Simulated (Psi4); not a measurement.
**A workflow on CH5BO2 (SMILES COBO)**

We compute a geometry optimisation (CAM-B3LYP/def2-SVP), then the harmonic vibrations of CH5BO2. 

The calculation is run with Psi4 1.11.

### Step 1. Starting point

The species is CH5BO2 (9 atoms), meant as a singlet with charge 0. As SMILES, `COBO`. All atoms were displaced at random from a relaxed shape. The run starts from this shape.

Bond lengths: C1–O2 1.439 Å, O2–B3 1.350 Å, B3–O4 1.322 Å, C1–H5 1.106 Å, C1–H6 1.057 Å, C1–H7 1.122 Å, B3–H8 1.298 Å, O4–H9 0.866 Å. Some angles: C1–O2–B3 124.2°, O2–B3–O4 119.0°, O2–C1–H5 110.7°, O2–C1–H6 111.1°, O2–C1–H7 106.9°, O2–B3–H8 116.6°, O4–B3–H8 124.2°, B3–O4–H9 116.9°, H5–C1–H6 108.4°, H5–C1–H7 115.6°.

### Step 2. A structure relaxation at CAM-B3LYP/def2-SVP (density fitting) (run 1)

ch5bo2.sdf

```

     RDKit          3D

  9  8  0  0  0  0  0  0  0  0999 V2000
    0.3227    0.8019   -1.0464 C   0  0  0  0  0  0  0  0  0  0  0  0
   -0.0927    0.4331    0.2816 O   0  0  0  0  0  0  0  0  0  0  0  0
   -0.1205   -0.8351    0.7433 B   0  0  0  0  0  0  0  0  0  0  0  0
   -0.4451   -1.0513    2.0061 O   0  0  0  0  0  0  0  0  0  0  0  0
    0.6410   -0.0891   -1.6183 H   0  0  0  0  0  0  0  0  0  0  0  0
    1.1293    1.4850   -1.0177 H   0  0  0  0  0  0  0  0  0  0  0  0
   -0.5167    1.3945   -1.4978 H   0  0  0  0  0  0  0  0  0  0  0  0
    0.0941   -1.7748   -0.1253 H   0  0  0  0  0  0  0  0  0  0  0  0
   -0.6834   -0.3619    2.4723 H   0  0  0  0  0  0  0  0  0  0  0  0
  2  1  1  0
  3  2  1  0
  4  3  1  0
  5  1  1  0
  6  1  1  0
  7  1  1  0
  8  3  1  0
  9  4  1  0
M  END
$$$$
```

run_ase.py

```python
import numpy as np
from ase.calculators.psi4 import Psi4
from ase.io import read
from ase.optimize import FIRE

mol = read('ch5bo2.sdf')
calc = Psi4(atoms=mol, method='cam-b3lyp', basis='def2-SVP', memory='1600MB', num_threads=1, charge=0, multiplicity=1, label='ch5bo2')
mol.calc = calc

opt = FIRE(mol)
done = opt.run(fmax=0.05, steps=60)
print('converged:', done)
for s, p in zip(mol.symbols, mol.positions):
    print(f'{s:2s} {p[0]:12.6f} {p[1]:12.6f} {p[2]:12.6f}')
```

The run is started by

```
python run_ase.py
```

ch5bo2.dat:

```text
[...]
  Running in c1 symmetry.
[...]
  Nuclear repulsion =  115.431825701847600
[...]
  Multiplicity = 1
[...]
  Nalpha       = 16
  Nbeta        = 16
[...]
    Number of basis functions: 81
[...]
   @DF-RKS iter   1:  -216.04415191225200   -5.82712e-01   8.74984e-03 ADIIS/DIIS
[...]
   @DF-RKS iter  11:  -216.25016455045102   -3.24007e-12   3.99720e-09 DIIS
[...]
    Orbital Energies [Eh]
    ---------------------
    Doubly Occupied:
       1A    -19.217779     2A    -19.212349     3A    -10.315837
       4A     -6.861038     5A     -1.114013     6A     -1.076185
       7A     -0.771074     8A     -0.628854     9A     -0.590142
      10A     -0.543420    11A     -0.531719    12A     -0.449004
      13A     -0.435687    14A     -0.425337    15A     -0.382070
      16A     -0.363366
[...]
  @DF-RKS Final Energy:  -216.25016455045102
   => Energetics <=
    Nuclear Repulsion Energy =            115.4318257018476004
    One-Electron Energy =                -523.3358822055083692
    Two-Electron Energy =                 212.4258031222716454
    DFT Exchange-Correlation Energy =     -20.7719111690619158
    Empirical Dispersion Energy =           0.0000000000000000
    VV10 Nonlocal Energy =                  0.0000000000000000
    Total Energy =                       -216.2501645504510179
[...]
 Multipole Moments:
 ------------------------------------------------------------------------------------
     Multipole            Electronic (a.u.)      Nuclear  (a.u.)        Total (a.u.)
 ------------------------------------------------------------------------------------
 L = 1.  Multiply by 2.5417464519 to convert [e a0] to [Debye]
 Dipole X            :         -1.0461849            1.1235003            0.0773154
 Dipole Y            :         -1.4005919            2.0437824            0.6431906
 Dipole Z            :          3.7623967           -4.0893052           -0.3269084
 Magnitude           :                                                    0.7256314
[...]
  -Total Gradient:
     Atom            X                  Y                   Z
    ------   -----------------  -----------------  -----------------
       1       -0.000259274488    -0.000168018560    -0.000070559483
       2       -0.000173784768    -0.000289450212    -0.000136308117
       3        0.000625401677    -0.000160361262     0.000230222856
       4        0.000120192469     0.000607438202    -0.000134255143
       5        0.000406082114    -0.000093469954     0.000569630941
       6       -0.000606969731    -0.000251964692    -0.000229719805
       7        0.000380510814     0.000522143360    -0.000072522758
       8       -0.000291876469     0.000096307533    -0.000632612200
       9       -0.000219080314    -0.000194420653     0.000508420378
[...]
```

Standard output:

```text
Step     Time          Energy          fmax
FIRE:    0 hh:mm:ss    -5883.886390        7.379606
FIRE:    1 hh:mm:ss    -5884.313299        2.504285
FIRE:    2 hh:mm:ss    -5884.349686        1.794190
FIRE:    3 hh:mm:ss    -5884.391068        0.842377
FIRE:    4 hh:mm:ss    -5884.404379        1.018950
FIRE:    5 hh:mm:ss    -5884.405800        0.960796
FIRE:    6 hh:mm:ss    -5884.408427        0.849227
FIRE:    7 hh:mm:ss    -5884.411890        0.693858
FIRE:    8 hh:mm:ss    -5884.415764        0.509541
FIRE:    9 hh:mm:ss    -5884.419696        0.470780
FIRE:   10 hh:mm:ss    -5884.423503        0.443294
FIRE:   11 hh:mm:ss    -5884.427204        0.409956
FIRE:   12 hh:mm:ss    -5884.431357        0.444142
FIRE:   13 hh:mm:ss    -5884.436208        0.443102
FIRE:   14 hh:mm:ss    -5884.441831        0.382501
FIRE:   15 hh:mm:ss    -5884.447813        0.260382
FIRE:   16 hh:mm:ss    -5884.453182        0.197016
FIRE:   17 hh:mm:ss    -5884.457172        0.308720
FIRE:   18 hh:mm:ss    -5884.460206        0.337749
FIRE:   19 hh:mm:ss    -5884.462572        0.189114
FIRE:   20 hh:mm:ss    -5884.462869        0.217830
FIRE:   21 hh:mm:ss    -5884.462963        0.205250
FIRE:   22 hh:mm:ss    -5884.463136        0.182156
FIRE:   23 hh:mm:ss    -5884.463361        0.153026
FIRE:   24 hh:mm:ss    -5884.463614        0.125163
FIRE:   25 hh:mm:ss    -5884.463873        0.109105
FIRE:   26 hh:mm:ss    -5884.464132        0.103680
FIRE:   27 hh:mm:ss    -5884.464394        0.109922
FIRE:   28 hh:mm:ss    -5884.464688        0.108779
FIRE:   29 hh:mm:ss    -5884.465010        0.092466
FIRE:   30 hh:mm:ss    -5884.465330        0.074714
FIRE:   31 hh:mm:ss    -5884.465604        0.072523
FIRE:   32 hh:mm:ss    -5884.465829        0.081416
FIRE:   33 hh:mm:ss    -5884.466043        0.068904
FIRE:   34 hh:mm:ss    -5884.466250        0.055881
FIRE:   35 hh:mm:ss    -5884.466416        0.061977
FIRE:   36 hh:mm:ss    -5884.466565        0.062746
FIRE:   37 hh:mm:ss    -5884.466705        0.036292
converged: True
C      0.308739     0.813785    -1.026385
O     -0.064729     0.446248     0.277071
B     -0.129056    -0.840178     0.691071
O     -0.477206    -1.116305     1.966696
H      0.588604    -0.063787    -1.630614
H      1.168141     1.499249    -0.985592
H     -0.520721     1.341028    -1.522824
H      0.111378    -1.760652    -0.054674
H     -0.655697    -0.318757     2.482147
```

Wall time 4.1 min (1 thread of Intel Xeon 6975P-C (Granite Rapids), shared host); peak memory 1.6 GiB.

Step by step:

```tsv
step	energy from the first frame kept (eV)	largest force (eV/Å)
0	0.0000	7.3796
2	-0.4633	1.7942
4	-0.5180	1.0190
6	-0.5220	0.8492
8	-0.5294	0.5095
10	-0.5371	0.4433
12	-0.5450	0.4441
14	-0.5554	0.3825
16	-0.5668	0.1970
18	-0.5738	0.3377
20	-0.5765	0.2178
22	-0.5767	0.1822
24	-0.5772	0.1252
26	-0.5777	0.1037
28	-0.5783	0.1088
30	-0.5789	0.0747
32	-0.5794	0.0814
34	-0.5799	0.0559
36	-0.5802	0.0627
37	-0.5803	0.0363
```

After the run. Bond lengths: C1–O2 1.405 Å, O2–B3 1.353 Å, B3–O4 1.351 Å, C1–H5 1.102 Å, C1–H6 1.100 Å, C1–H7 1.101 Å, B3–H8 1.209 Å, O4–H9 0.966 Å. Some angles: C1–O2–B3 123.0°, O2–B3–O4 119.7°, O2–C1–H5 111.6°, O2–C1–H6 109.7°, O2–C1–H7 110.1°, O2–B3–H8 121.7°, O4–B3–H8 118.6°, B3–O4–H9 112.5°, H5–C1–H6 108.6°, H5–C1–H7 109.0°.

### Step 3. Vibrational wavenumbers at CAM-B3LYP/def2-SVP (density fitting) (run 2)

ch5bo2_ase.py

```python
import numpy as np
from ase.calculators.psi4 import Psi4
from ase import Atoms
from ase.vibrations import Vibrations

mol = Atoms(['C', 'O', 'B', 'O', 'H', 'H', 'H', 'H', 'H'], positions=[
    [0.313740, 0.825428, -1.010367],
    [-0.059728, 0.457891, 0.293089],
    [-0.124055, -0.828535, 0.707089],
    [-0.472205, -1.104662, 1.982714],
    [0.593604, -0.052145, -1.614596],
    [1.173142, 1.510891, -0.969574],
    [-0.515720, 1.352671, -1.506805],
    [0.116378, -1.749009, -0.038656],
    [-0.650696, -0.307114, 2.498165],
])
calc = Psi4(atoms=mol, method='cam-b3lyp', basis='def2-SVP', memory='1600MB', num_threads=1, charge=0, multiplicity=1, label='ch5bo2')
mol.calc = calc

vib = Vibrations(mol, delta=0.005)
vib.run()
vib.summary()
```

The run is started by

```
python ch5bo2_ase.py
```

ch5bo2.dat:

```text
[...]
  Running in c1 symmetry.
[...]
  Nuclear repulsion =  115.411501938298883
[...]
  Multiplicity = 1
[...]
  Nalpha       = 16
  Nbeta        = 16
[...]
    Number of basis functions: 81
[...]
   @DF-RKS iter   1:  -216.04400807584344   -5.84312e-01   8.74965e-03 DIIS/ADIIS
[...]
   @DF-RKS iter  11:  -216.25015139205510   -3.52429e-12   4.03154e-09 DIIS
[...]
    Orbital Energies [Eh]
    ---------------------
    Doubly Occupied:
       1A    -19.217664     2A    -19.212417     3A    -10.315767
       4A     -6.860998     5A     -1.113749     6A     -1.075599
       7A     -0.770988     8A     -0.628649     9A     -0.589960
      10A     -0.543339    11A     -0.531637    12A     -0.448919
      13A     -0.435534    14A     -0.424952    15A     -0.381993
      16A     -0.363249
[...]
  @DF-RKS Final Energy:  -216.25015139205510
   => Energetics <=
    Nuclear Repulsion Energy =            115.4115019382988834
    One-Electron Energy =                -523.3007885506622188
    Two-Electron Energy =                 212.4100481736454356
    DFT Exchange-Correlation Energy =     -20.7709129533372234
    Empirical Dispersion Energy =           0.0000000000000000
    VV10 Nonlocal Energy =                  0.0000000000000000
    Total Energy =                       -216.2501513920551020
[...]
 Multipole Moments:
 ------------------------------------------------------------------------------------
     Multipole            Electronic (a.u.)      Nuclear  (a.u.)        Total (a.u.)
 ------------------------------------------------------------------------------------
 L = 1.  Multiply by 2.5417464519 to convert [e a0] to [Debye]
 Dipole X            :         -1.0462505            1.1235003            0.0772498
 Dipole Y            :         -1.4008499            2.0437807            0.6429309
 Dipole Z            :          3.7616786           -4.0849304           -0.3232517
 Magnitude           :                                                    0.7237536
[...]
  -Total Gradient:
     Atom            X                  Y                   Z
    ------   -----------------  -----------------  -----------------
       1       -0.000256349528    -0.000158714449    -0.000088688490
       2       -0.000201747042    -0.000308345824    -0.000072668191
       3        0.000715775357    -0.000460989835    -0.000011939264
       4        0.000596792257    -0.001212480362    -0.001719632758
       5        0.000404093175    -0.000094256452     0.000576288191
       6       -0.000609469629    -0.000253762227    -0.000225632755
       7        0.000380831829     0.000520614307    -0.000068893087
       8       -0.000273404568     0.000113573175    -0.000654948502
       9       -0.000775288881     0.001922115607     0.002298587551
[...]
```

Standard output:

```text
---------------------
  #    meV     cm^-1
---------------------
  0    4.2i     34.0i
  1    1.5i     12.5i
  2    0.1i      1.0i
  3    0.1i      0.7i
  4    0.0i      0.3i
  5    1.1       9.1
  6   12.4     100.4
  7   21.4     172.3
  8   35.6     286.8
  9   62.4     503.5
 10   77.9     628.2
 11  116.1     936.5
 12  117.5     947.8
 13  133.3    1074.9
 14  145.0    1169.2
 15  146.8    1184.1
 16  148.1    1194.8
 17  162.5    1310.8
 18  179.9    1450.8
 19  183.1    1476.9
 20  184.5    1487.7
 21  190.2    1534.2
 22  324.9    2620.5
 23  377.5    3044.5
 24  388.6    3134.0
 25  389.2    3138.8
 26  478.8    3861.8
---------------------
Zero-point energy: 1.938 eV
```

It took 5.6 min on 1 thread of Intel Xeon 6975P-C (Granite Rapids), shared host; peak memory 2 GiB.

### Step 4. What came out

```
                                          quantity          value
run 1, CAM-B3LYP/def2-SVP: total energy at the end  -216.25016 Eh
          run 1, CAM-B3LYP/def2-SVP: dipole moment         1.84 D
            run 1, CAM-B3LYP/def2-SVP: HOMO energy       -9.89 eV
            run 1, CAM-B3LYP/def2-SVP: LUMO energy        2.56 eV
          run 1, CAM-B3LYP/def2-SVP: HOMO–LUMO gap       12.45 eV
```

In words: The optimisation (run 1, CAM-B3LYP/def2-SVP) took 37 steps and changed the energy by -0.580 eV.
